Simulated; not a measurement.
**HgSe4: one candidate of a structure search**

Where does this trial cell of HgSe4 go when cell and atoms are let free?

Computed with an electronic-structure code (DFT PBE, scalar-relativistic, plane waves, PAW, unless a step's input says otherwise).

2 further runs of the same task are left out: 1 that didn't finish, 1 set aside as unsound or not needed.

## Step 1: The structure to begin with

It takes space group P-43m (No. 215, cubic). Conventional cell: a = 5.347 Å, b = 5.347 Å, c = 5.347 Å, α = 90.00°, β = 90.00°, γ = 90.00°. Around Hg (site symmetry -43m) lie 4 Se at 2.32 Å. Around Se (site symmetry 3m) lie 1 Hg at 2.32 Å.

Coordinates:

```
CELL_PARAMETERS angstrom
5.34716 0.00000 0.00000
0.00000 5.34716 0.00000
0.00000 0.00000 5.34716
ATOMIC_POSITIONS crystal
Hg 0.00000 0.00000 0.00000
Se 0.25000 0.25000 0.25000
Se 0.75000 0.75000 0.25000
Se 0.25000 0.75000 0.75000
Se 0.75000 0.25000 0.75000
```

A structure generator made this guess: species swapped into a database cell of SnI4 (P-43m, No. 215), with Hg on the Sn sites and Se on the I sites. Its size is a rough estimate.

## Step 2: Probe: one point on a coarse mesh

Contents of input.yaml:

```yaml
crystal:
  lattice:
    - [5.34715829, 0.0, 0.0]
    - [0.0, 5.34715829, 0.0]
    - [0.0, 0.0, 5.34715829]
  atoms:
    - { symbol: Hg, position: [0.0, 0.0, 0.0] }
    - { symbol: Se, position: [0.25, 0.25, 0.25] }
    - { symbol: Se, position: [0.75, 0.75, 0.25] }
    - { symbol: Se, position: [0.25, 0.75, 0.75] }
    - { symbol: Se, position: [0.75, 0.25, 0.75] }
basis:
  ecutwfc: 420
kpoints:
  mp_grid: { grid: [4, 4, 4] }
hamiltonian:
  xc: pbe
scf:
  occupations: { method: gaussian, width: 0.1 }
  lower_state_search: "off"
output:
  forces: true
  stress: true
  eigenvalues: true
```

The run is started by

```console
> dft run input.yaml --threads 1 --pin off --max-ram 2048MiB --backend cpu --events-out ev --progress --plain --runs-dir out
```

Standard output (excerpt; [...] marks lines left out):

```text
[...]
SCF converged after 7 iterations
Free energy (F): -35683.871375 eV
[...]
E sigma→0 (E₀):  -35683.861733 eV
Entropy (-TS):   -0.019284 eV (-3.857 meV/atom)
Fermi energy:    5.740194 eV
[...]
--- Forces (eV/Å), atoms counted from 1 ---
  atom   1  Hg    -0.00000000     0.00000000    -0.00000000
  atom   2  Se     1.84799438     1.84799438     1.84799438
  atom   3  Se    -1.84799438    -1.84799438     1.84799438
  atom   4  Se     1.84799438    -1.84799438    -1.84799438
  atom   5  Se    -1.84799438     1.84799438    -1.84799438
[...]
--- Stress (GPa, compression-positive) ---
        6.161053       0.000000       0.000000
        0.000000       6.161053       0.000000
        0.000000       0.000000       6.161053
  P = ⅓ Tr σ = 6.1611 GPa (61.611 kbar)
--- Band table (eV; the first three rows and the last of 10) ---
[...]
```

Run time: 6.8 s. Hardware: 1 thread of Arm Neoverse V1, shared host; peak memory 0.36 GiB.

From the probe: pressure 6.2 GPa, largest force 3.20 eV/Å, gap on this mesh none (metal). A guess like this is first relaxed loosely on the coarse mesh.

## Step 3: A loose first relaxation

input.yaml, as its differences from that of step 2:

```diff
@@ -24 +24,6 @@
   eigenvalues: true
+relax:
+  adjacent_minimum: "off"
+  f_tol: 0.04
+  max_steps: 70
+  cell: { stress_tol: 0.4 }
```

The run is started by

```console
> dft run input.yaml --threads 1 --pin off --max-ram 2048MiB --backend cpu --events-out ev --progress --plain --runs-dir out
```

Standard output:

```text
Warning: RAYON_NUM_THREADS=1 ignored (pool sized by the plan → 1); use --threads N
Engine: dft, aarch64-unknown-linux-gnu
Pseudopotentials: kind: paw
Pseudopotential: Hg, paw, valence charge 20, recommended cutoff 420 eV (normal), Hg.paw
Pseudopotential: Se, paw, valence charge 16, recommended cutoff 420 eV (normal), Se.paw
Functional definition: PBE
  parameter kappa = 0.804
  parameter beta = 0.06672455060314922
  exchange = pbe_x(kappa = kappa, mu = beta*pi^2/3)
  correlation = pbe_c(beta = beta)
Crystal: 5 atoms, lattice volume = 152.886 Å³
Basis set: ecut = 420 eV, 2945 PW (Γ), exchange–correlation on 72×72×72 points (8 copies of the dense FFT grid, shifted against one another)
Bands: 51, of which v1, the nominal top of the filled ones, is band 42 counted from 1 (41 counted from 0)
Symmetry: 24 space group operations
Space group: P-43m (ITA 215), of the structure as read, at distance tolerance 5.3e-5 Å
k-points: 10 of 64 (time reversal used)
Non-local potential: Hg, projectors of the file, l = 0: 3, l = 1: 2, l = 2: 2, l = 3: 1
Non-local potential: Se, projectors of the file, l = 0: 2, l = 1: 2, l = 2: 3, l = 3: 1
PAW form: soft (Blöchl's): semilocal exchange-correlation on the pseudo side does not see the compensation charge
PAW one-centre angular grid: Hg, 590 points (default); XC on 64 Gauss nodes
PAW one-centre angular grid: Se, 590 points (default); XC on 64 Gauss nodes
Initial density: superposition of atomic densities (neutral atoms: chi_scale 0, normalization atom), corrected by the library's trained network
Initial wavefunctions: pseudopotential atomic-orbital guess
Functional: x = pbe(κ = 0.804, μ = 0.2195149727645171), c = pbe(β = 0.06672455060314922)
SCF iter   1: F=—  HF=-35683.868633 eV  |F-HF|=—  |Δ(HF+E_count)|=         —  Δρ=2.08e-3  dr2=6.06e-3  ethr=1.77e-3  ⟨swp⟩=7.3  Hψ=1995  notcnv=0  defer=7
preconditioner: auto → LDOS  [metal: Δε(μ)=0.075 eV  Ē_g=10.804 eV  σ=0.100 eV  W_gap=0.38  n_scr=32 (ndim 8)  ℏωp=18.0 eV  f_vac=0.062  D(μ)=3.78/eV (n_scr^D=26)  β→1.0]
SCF iter   2: F=—  HF=-35683.872420 eV  |F-HF|=—  |Δ(HF+E_count)|=   3.79e-3  Δρ=1.29e-3  dr2=3.17e-3  ethr=7.21e-6  ⟨swp⟩=2.0  Hψ=765  notcnv=0  defer=11
SCF iter   3: F=—  HF=-35683.871545 eV  |F-HF|=—  |Δ(HF+E_count)|=   8.75e-4  Δρ=2.24e-4  dr2=1.87e-4  ethr=3.78e-6  ⟨swp⟩=2.0  Hψ=546  notcnv=0  defer=11
SCF iter   4: F=—  HF=-35683.871587 eV  |F-HF|=—  |Δ(HF+E_count)|=   4.19e-5  Δρ=1.49e-4  dr2=1.06e-4  ethr=2.23e-7  ⟨swp⟩=2.1  Hψ=669  notcnv=0  defer=11
SCF iter   5: F=—  HF=-35683.871565 eV  |F-HF|=—  |Δ(HF+E_count)|=   2.16e-5  Δρ=6.08e-5  dr2=1.37e-5  ethr=1.26e-7  ⟨swp⟩=2.0  Hψ=565  notcnv=0  defer=11
SCF iter   6: F=—  HF=-35683.871375 eV  |F-HF|=—  |Δ(HF+E_count)|=   1.90e-4  Δρ=1.88e-5  dr2=1.39e-6  ethr=1.63e-8  ⟨swp⟩=2.0  Hψ=539  notcnv=0  defer=11
SCF iter   7: F=-35683.871375 eV  HF=-35683.871375 eV  |F-HF|=2.38e-8  |Δ(HF+E_count)|=   2.86e-7  Δρ=2.81e-6  dr2=2.93e-8  ethr=1.19e-10  ⟨swp⟩=8.8  Hψ=2308  notcnv=0
SCF 1 converged in 7 iterations: F = -35683.871375 eV  dr2 = 2.93e-8
relax step   1: F+E_penalty+E_count = -35683.87137498 eV  Δ(F+E_penalty+E_count) = +0.000e0 eV  max|allowed force component| = 1.848e0 eV/Å  Δτ_max = 0.0000 Å  P = +6.161 GPa  Ω = 152.886 Å³  (7 SCF iters, dr2 threshold 1.00e-7 eV, accepted)
Crystal: 5 atoms, lattice volume = 149.941 Å³
Initial density: handed on by an earlier stage of this run
Initial wavefunctions: those handed on with the density
iter 1 solved again at ethr=3.80e-4 eV; its pass at ethr=3.10e-3 eV (dr2=3.19e-1 eV) is discarded
SCF iter   1: F=—  HF=-35685.496413 eV  |F-HF|=—  |Δ(HF+E_count)|=         —  Δρ=1.27e-2  dr2=3.27e-1  ethr=3.80e-4  ⟨swp⟩=1.9  Hψ=2492  notcnv=0
preconditioner: auto → LDOS  [metal: Δε(μ)=0.104 eV  Ē_g=10.336 eV  σ=0.100 eV  W_gap=0.49  n_scr=32 (ndim 8)  ℏωp=18.2 eV  f_vac=0.039  D(μ)=6.22/eV (n_scr^D=56)  β→1.0]
SCF iter   2: F=—  HF=-35685.431263 eV  |F-HF|=—  |Δ(HF+E_count)|=   6.51e-2  Δρ=5.37e-3  dr2=3.95e-2  ethr=3.80e-4  ⟨swp⟩=3.8  Hψ=1066  notcnv=0
SCF iter   3: F=—  HF=-35685.420487 eV  |F-HF|=—  |Δ(HF+E_count)|=   1.08e-2  Δρ=8.39e-4  dr2=1.62e-3  ethr=4.70e-5  ⟨swp⟩=2.0  Hψ=1065  notcnv=0  defer=9
SCF iter   4: F=—  HF=-35685.420332 eV  |F-HF|=—  |Δ(HF+E_count)|=   1.55e-4  Δρ=2.37e-4  dr2=8.26e-5  ethr=1.93e-6  ⟨swp⟩=2.7  Hψ=835  notcnv=0  defer=9
SCF iter   5: F=—  HF=-35685.420316 eV  |F-HF|=—  |Δ(HF+E_count)|=   1.58e-5  Δρ=8.15e-5  dr2=1.15e-5  ethr=9.83e-8  ⟨swp⟩=2.0  Hψ=689  notcnv=0  defer=9
SCF iter   6: F=—  HF=-35685.420319 eV  |F-HF|=—  |Δ(HF+E_count)|=   3.36e-6  Δρ=2.75e-5  dr2=1.07e-6  ethr=1.36e-8  ⟨swp⟩=2.0  Hψ=896  notcnv=0  defer=9
SCF iter   7: F=-35685.420319 eV  HF=-35685.420319 eV  |F-HF|=2.36e-8  |Δ(HF+E_count)|=   1.16e-7  Δρ=5.71e-6  dr2=3.99e-8  ethr=5.95e-10  ⟨swp⟩=9.2  Hψ=2168  notcnv=0
SCF 2 converged in 7 iterations: F = -35685.420319 eV  dr2 = 3.99e-8
relax step   2: F+E_penalty+E_count = -35685.42031936 eV  Δ(F+E_penalty+E_count) = -1.549e0 eV  max|allowed force component| = 6.861e-1 eV/Å  Δτ_max = 0.1944 Å  P = -1.582 GPa  Ω = 149.941 Å³  energy of the carried Pulay correction = +3.249e-4 eV  (7 SCF iters, dr2 threshold 5.00e-7 eV, accepted)
Crystal: 5 atoms, lattice volume = 130.029 Å³
Basis set: ecut = 420 eV, 2517 PW (Γ), exchange–correlation on 72×72×72 points (8 copies of the dense FFT grid, shifted against one another)
iter 1 solved again at ethr=2.18e-4 eV; its pass at ethr=3.10e-3 eV (dr2=1.83e-1 eV) is discarded
SCF iter   1: F=—  HF=-35686.504467 eV  |F-HF|=—  |Δ(HF+E_count)|=         —  Δρ=1.03e-2  dr2=1.76e-1  ethr=2.18e-4  ⟨swp⟩=1.9  Hψ=2292  notcnv=0
preconditioner: auto → Kerker (q_TF=auto, 2.537 Å⁻¹)  [metal: Δε(μ)=0.060 eV  Ē_g=10.537 eV  σ=0.100 eV  W_gap=0.30  n_scr=32 (ndim 8)  ℏωp=19.5 eV  f_vac=0.008  D(μ)=8.54/eV (n_scr^D=80)]
SCF iter   2: F=—  HF=-35686.473023 eV  |F-HF|=—  |Δ(HF+E_count)|=   3.14e-2  Δρ=5.44e-3  dr2=5.42e-2  ethr=2.09e-4  ⟨swp⟩=2.0  Hψ=586  notcnv=0
SCF iter   3: F=—  HF=-35686.462073 eV  |F-HF|=—  |Δ(HF+E_count)|=   1.10e-2  Δρ=9.04e-4  dr2=8.49e-4  ethr=6.46e-5  ⟨swp⟩=2.0  Hψ=740  notcnv=0
SCF iter   4: F=—  HF=-35686.462286 eV  |F-HF|=—  |Δ(HF+E_count)|=   2.13e-4  Δρ=2.10e-4  dr2=8.35e-5  ethr=1.01e-6  ⟨swp⟩=2.0  Hψ=995  notcnv=0
SCF iter   5: F=—  HF=-35686.462302 eV  |F-HF|=—  |Δ(HF+E_count)|=   1.61e-5  Δρ=1.03e-4  dr2=2.36e-5  ethr=9.95e-8  ⟨swp⟩=2.0  Hψ=858  notcnv=0
SCF iter   6: F=—  HF=-35686.462304 eV  |F-HF|=—  |Δ(HF+E_count)|=   2.20e-6  Δρ=3.63e-5  dr2=1.87e-6  ethr=2.81e-8  ⟨swp⟩=3.0  Hψ=881  notcnv=0
SCF iter   7: F=-35686.462304 eV  HF=-35686.462304 eV  |F-HF|=3.59e-8  |Δ(HF+E_count)|=   6.15e-7  Δρ=1.17e-5  dr2=3.04e-7  ethr=5.95e-10  ⟨swp⟩=7.7  Hψ=2366  notcnv=0
SCF 3 converged in 7 iterations: F = -35686.462304 eV  dr2 = 3.04e-7
relax step   3: F+E_penalty+E_count = -35686.46230439 eV  Δ(F+E_penalty+E_count) = -1.042e0 eV  max|allowed force component| = 7.038e-1 eV/Å  Δτ_max = 0.1928 Å  P = +0.306 GPa  Ω = 130.029 Å³  energy of the carried Pulay correction = +2.699e-3 eV  (7 SCF iters, dr2 threshold 5.00e-7 eV, accepted)
[... 13 lines left out ...]
relax step   4: F+E_penalty+E_count = -35686.60149962 eV  Δ(F+E_penalty+E_count) = -1.392e-1 eV  max|allowed force component| = 5.837e-1 eV/Å  Δτ_max = 0.1947 Å  P = +7.560 GPa  Ω = 119.016 Å³  energy of the carried Pulay correction = +4.163e-3 eV  (7 SCF iters, dr2 threshold 5.00e-7 eV, accepted)
[... 10 lines left out ...]
relax step   5: F+E_penalty+E_count = -35686.85852497 eV  Δ(F+E_penalty+E_count) = -2.570e-1 eV  max|allowed force component| = 3.581e-1 eV/Å  Δτ_max = 0.0881 Å  P = +0.098 GPa  Ω = 130.296 Å³  energy of the carried Pulay correction = +2.665e-3 eV  (6 SCF iters, dr2 threshold 5.00e-7 eV, accepted)
[... 10 lines left out ...]
relax step   6: F+E_penalty+E_count = -35686.93262124 eV  Δ(F+E_penalty+E_count) = -7.410e-2 eV  max|allowed force component| = 1.198e-2 eV/Å  Δτ_max = 0.0611 Å  P = +0.741 GPa  Ω = 130.927 Å³  energy of the carried Pulay correction = +2.585e-3 eV  (6 SCF iters, dr2 threshold 5.00e-7 eV, accepted)
[... 9 lines left out ...]
relax step   7: F+E_penalty+E_count = -35686.93678902 eV  Δ(F+E_penalty+E_count) = -4.168e-3 eV  max|allowed force component| = 1.110e-2 eV/Å  Δτ_max = 0.0015 Å  P = +0.275 GPa  Ω = 132.306 Å³  energy of the carried Pulay correction = +2.411e-3 eV  (4 SCF iters, dr2 threshold 5.00e-7 eV, accepted)
Initial wavefunctions: pseudopotential atomic-orbital guess (no wavefunctions were taken with the density)
iter 1 solved again at ethr=3.56e-7 eV; its pass at ethr=3.10e-3 eV (dr2=2.99e-4 eV) is discarded
SCF iter   1: F=—  HF=-35686.934645 eV  |F-HF|=—  |Δ(HF+E_count)|=         —  Δρ=1.77e-4  dr2=6.67e-6  ethr=3.56e-7  ⟨swp⟩=3.0  Hψ=2949  notcnv=0
SCF iter   2: F=—  HF=-35686.934624 eV  |F-HF|=—  |Δ(HF+E_count)|=   2.10e-5  Δρ=4.80e-5  dr2=2.08e-6  ethr=7.94e-9  ⟨swp⟩=2.0  Hψ=929  notcnv=0
SCF iter   3: F=—  HF=-35686.934622 eV  |F-HF|=—  |Δ(HF+E_count)|=   1.82e-6  Δρ=1.38e-5  dr2=2.05e-7  ethr=2.48e-9  ⟨swp⟩=2.0  Hψ=928  notcnv=0
SCF iter   4: F=—  HF=-35686.934622 eV  |F-HF|=—  |Δ(HF+E_count)|=   7.35e-8  Δρ=2.25e-6  dr2=4.17e-9  ethr=2.44e-10  ⟨swp⟩=2.0  Hψ=918  notcnv=0
SCF iter   5: F=-35686.934622 eV  HF=-35686.934622 eV  |F-HF|=5.89e-10  |Δ(HF+E_count)|=  8.00e-10  Δρ=6.58e-7  dr2=9.00e-10  ethr=3.81e-12  ⟨swp⟩=5.7  Hψ=1959  notcnv=0
SCF 8 converged in 5 iterations: F = -35686.934622 eV  dr2 = 9.00e-10
relax step   8: F+E_penalty+E_count = -35686.93462216 eV  Δ(F+E_penalty+E_count) = +2.167e-3 eV  max|allowed force component| = 1.107e-2 eV/Å  Δτ_max = 0.0000 Å  P = +0.271 GPa  Ω = 132.306 Å³  stress off target by 2.71e-1 GPa  SCF on the basis re-selected at this cell (its energy is not comparable with the rows above)  (5 SCF iters)
basis re-selected at this cell: Δ(F+E_penalty+E_count) = +2.167e-3 eV, ΔP = -0.004 GPa vs the last step (what re-selecting the basis moved, of the pressure what is left beyond the Pulay correction that the steps carried, after the strain that the cell walked since its last selection, with what the two solves' SCF thresholds leave and, on support functions, any second-order correction that the steps lacked; it is no measure of the basis error at this ecutwfc). This SCF's stress stands 2.71e-1 GPa from its target on what of the cell is left free (relax.cell.stress_tol is 4.00e-1 GPa) and its largest allowed force component is 1.11e-2 eV/Å (relax.f_tol is 4.00e-2 eV/Å): within both
SCF converged after 5 iterations
Free energy (F): -35686.934622 eV
Harris-Foulkes:  -35686.934622 eV  (|F-HF|=5.89e-10)
Internal energy: -35686.920475 eV  (E = F + TS)
E sigma→0 (E₀):  -35686.927549 eV
Entropy (-TS):   -0.014147 eV (-2.829 meV/atom)
Fermi energy:    8.286096 eV
--- Per-component energies (eV) ---
  E_band       = -2059.577553
  E_kinetic    = 1069.074134
  E_local      = -12830.200433  (includes V_loc(G=0)·N_el)
  E_nonlocal   = -2304.672959
  E_hartree    = 6114.017822
  E_xc         = -632.294479
  E_vxc        = -648.315045  (∫ρ·V_xc dr)
  E_paw        = -17593.298264  (= ΣΔE_a)
  E_vpaw       = 426.504026  (= ΣTr[D̂ρ^β])
  E_aug_tail   = -0.001404  (compensation charges beyond the density's cutoff)
  E_ewald      = -9509.544892
  E_smearing   = -0.014147  (= −TS)
  E_closure    = -0.000000  (closes the sum)
  Σ components = -35686.934622   (vs F -35686.934622, Δ=0.00e0)
--- Forces (eV/Å), atoms counted from 1 ---
  atom   1  Hg     0.00000000    -0.00000000    -0.00000000
  atom   2  Se     0.01107323     0.01107323     0.01107323
  atom   3  Se    -0.01107323    -0.01107323     0.01107323
  atom   4  Se     0.01107323    -0.01107323    -0.01107323
  atom   5  Se    -0.01107323     0.01107323    -0.01107323
  max |Σ_I F_I| component: 6.77e-17 eV/Å
--- Stress (GPa, compression-positive) ---
        0.271493      -0.000000      -0.000000
       -0.000000       0.271493      -0.000000
       -0.000000       0.000000       0.271493
  P = ⅓ Tr σ = 0.2715 GPa (2.715 kbar)
--- Band table (eV; the first three rows and the last of 10) ---
  k-point 0: bands = ["-106.3893", "-54.8404", "-54.8404", "-54.8404", "-39.9989", "-39.9835", "-39.9835", "-39.9835", "-39.9540", "-39.9540", "-39.9516", "-39.9516", "-39.9516", "-39.9371", "-39.9371", "-39.9371", "-39.8414", "-39.8414", "-39.8414", "-39.8402", "-39.8402", "-39.8363", "-39.8363", "-39.8363", "-6.8684", "-3.8213", "-3.8213", "-3.8213", "1.4059", "1.5762", "1.5762", "1.6083", "1.6083", "1.6083", "4.6180", "4.6180", "5.6334", "5.6334", "5.6334", "7.9910", "7.9910", "7.9910", "8.3783", "9.0895", "9.0895", "9.0895", "13.4652", "13.4652", "13.4652", "13.9154", "15.0023"]
  k-point 1: bands = ["-106.3893", "-54.8404", "-54.8404", "-54.8404", "-39.9988", "-39.9836", "-39.9835", "-39.9835", "-39.9540", "-39.9540", "-39.9516", "-39.9516", "-39.9516", "-39.9371", "-39.9371", "-39.9371", "-39.8416", "-39.8413", "-39.8413", "-39.8401", "-39.8400", "-39.8364", "-39.8364", "-39.8364", "-6.7481", "-4.1218", "-3.8105", "-3.8105", "1.1811", "1.6052", "1.6229", "1.6229", "1.6448", "2.3394", "4.6672", "4.9225", "5.0254", "5.3278", "5.3278", "7.1070", "7.6516", "8.1147", "8.1147", "9.2802", "9.2802", "10.6639", "12.9371", "13.7937", "13.7937", "14.7806", "15.8892"]
  k-point 2: bands = ["-106.3893", "-54.8404", "-54.8404", "-54.8404", "-39.9987", "-39.9837", "-39.9835", "-39.9835", "-39.9540", "-39.9539", "-39.9517", "-39.9517", "-39.9516", "-39.9371", "-39.9371", "-39.9371", "-39.8417", "-39.8412", "-39.8412", "-39.8400", "-39.8399", "-39.8366", "-39.8365", "-39.8365", "-6.6040", "-4.4290", "-3.7996", "-3.7996", "1.1262", "1.6348", "1.6399", "1.6399", "1.7149", "3.4250", "3.7378", "4.7249", "5.0495", "5.0495", "5.7116", "6.1764", "7.3370", "8.5538", "8.5538", "8.9913", "8.9913", "11.5303", "13.1648", "14.6876", "14.6876", "15.0264", "15.3336"]
  k-point 9: bands = ["-106.3893", "-54.8404", "-54.8404", "-54.8404", "-39.9985", "-39.9836", "-39.9836", "-39.9836", "-39.9539", "-39.9539", "-39.9517", "-39.9517", "-39.9517", "-39.9371", "-39.9371", "-39.9371", "-39.8413", "-39.8413", "-39.8413", "-39.8394", "-39.8394", "-39.8369", "-39.8369", "-39.8369", "-6.2191", "-4.1859", "-4.1859", "-4.1859", "1.6830", "1.6830", "1.6830", "1.6914", "1.7592", "1.7592", "3.4393", "3.4393", "3.4393", "7.3246", "7.3246", "8.3421", "8.9879", "8.9879", "8.9879", "9.1213", "9.1213", "9.1213", "13.5597", "13.5597", "13.5597", "15.7886", "15.7886"]
--- Relaxed structure (7 steps of the walk, 7 accepted, 1 SCFs on fresh bases) ---
  F+E_penalty+E_count = -35686.93462216 eV   max|allowed force component| = 1.107e-2 eV/Å   (the final SCF, on the basis selected at the relaxed cell)
  cell:  # Å, volume = 132.3061 Å³
    - [5.095575922111678, -1.7172875337452852e-33, -1.0271611072398593e-33]
    - [-6.981496048403729e-34, 5.095575922111678, -5.336415589906301e-34]
    - [-2.0543237442463756e-33, 8.787070668933519e-34, 5.095575922111678]
  atoms:
    - { symbol: Hg, position: [-1.3057892832281651e-18, -1.0381430326286058e-18, 7.826625206926585e-19] }
    - { symbol: Se, position: [0.31007860482259375, 0.31007860482259375, 0.31007860482259375] }
    - { symbol: Se, position: [0.6899213951774062, 0.6899213951774062, 0.31007860482259375] }
    - { symbol: Se, position: [0.31007860482259375, 0.6899213951774062, 0.6899213951774062] }
    - { symbol: Se, position: [0.6899213951774062, 0.31007860482259375, 0.6899213951774062] }
```

It took 63 s on 1 thread of Arm Neoverse V1, shared host; peak memory 0.38 GiB.

Relaxation path:

```csv
step,E - E(step 1) (eV/cell),largest force component (eV/Å),pressure (GPa),volume (Å³)
1,0.0000,1.8480,6.16,152.89
2,-1.5489,0.6861,-1.58,149.94
3,-2.5909,0.7038,0.31,130.03
4,-2.7301,0.5837,7.56,119.02
5,-2.9872,0.3581,0.10,130.30
6,-3.0612,0.0120,0.74,130.93
7,-3.0654,0.0111,0.28,132.31
8,-3.0632,0.0111,0.27,132.31
```

Step 1 is the start. Step 8 repeats the geometry before it on a plane-wave basis chosen anew for that cell, so its energy need not be comparable with the rows above.

|  | before | after | change |
| --- | --- | --- | --- |
| a (Å) | 5.347 | 5.096 | -4.7 % |
| b (Å) | 5.347 | 5.096 | -4.7 % |
| c (Å) | 5.347 | 5.096 | -4.7 % |
| volume (Å³/atom) | 30.58 | 26.46 | -13.5 % |
| shortest distance (Å) | 2.315 | 2.737 | +18.2 % |
| space group (0.01 Å) | P-43m | P-43m | same |

Forces and stress were held to the start's 24 operations: a distortion of lower symmetry was not tested.

[end of part 1 of 2]
